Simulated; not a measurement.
# AgI: the cost of one run

Method: DFT PBEsol, scalar-relativistic.

**1. The starting structure**

It takes space group Fm-3m (No. 225, cubic). The conventional cell has a = 6.067 Å, b = 6.067 Å, c = 6.067 Å, α = 90.00°, β = 90.00°, γ = 90.00°. Ag (site symmetry m-3m) is surrounded by 6 I at 3.03 Å. I (site symmetry m-3m) is surrounded by 6 Ag at 3.03 Å.

Coordinates:

```cif
data_structure
_symmetry_space_group_name_H-M 'P 1'
_symmetry_Int_Tables_number 1
_cell_length_a 4.2900
_cell_length_b 4.2900
_cell_length_c 4.2900
_cell_angle_alpha 60.000
_cell_angle_beta 60.000
_cell_angle_gamma 60.000
_cell_volume 55.83
loop_
_atom_site_label
_atom_site_type_symbol
_atom_site_fract_x
_atom_site_fract_y
_atom_site_fract_z
_atom_site_occupancy
Ag1 Ag 0.00000 0.00000 0.00000 1
I1 I 0.50000 0.50000 0.50000 1
```

Atoms are numbered in the order of the input: Ag1, I2.

**2. Volume × 0.94, LAPW**

File input.yaml:

```yaml
crystal:
  lattice:
    - [0.0, 2.9715744608, 2.9715744608]
    - [2.9715744608, 0.0, 2.9715744608]
    - [2.9715744608, 2.9715744608, 0.0]
  atoms:
    - { symbol: Ag, position: [0.0, 0.0, 0.0] }
    - { symbol: I, position: [0.5, 0.5, 0.5] }
kpoints:
  mp_grid: { grid: [8, 8, 8] }
  band_path:
    path:
      - [0.0, 0.0, 0.0]
      - [0.5, 0.0, 0.5]
      - [0.625, 0.25, 0.625]
      - [0.375, 0.375, 0.75]
      - [0.0, 0.0, 0.0]
      - [0.5, 0.5, 0.5]
      - [0.5, 0.25, 0.75]
      - [0.5, 0.0, 0.5]
    npoints: 5
scf:
  occupations: { method: fermi_dirac, width: 0.02 }
hamiltonian:
  xc: pbesol
  pseudopotentials: { kind: all_electron, lapw: { basis_error: 0.00025 } }
output:
  forces: true
  stress: true
  eigenvalues: true
```

On the command line:

```bash
> dft run input.yaml --threads 1 --pin off --max-ram 3072MiB --backend cpu --events-out ev --progress --plain --runs-dir out
```

Q: Estimate wall time and peak memory on 1 thread of Intel Xeon Platinum 8375C at 2.90GHz (Ice Lake), shared host.

About 19 s, with a peak of 0.37 GiB.
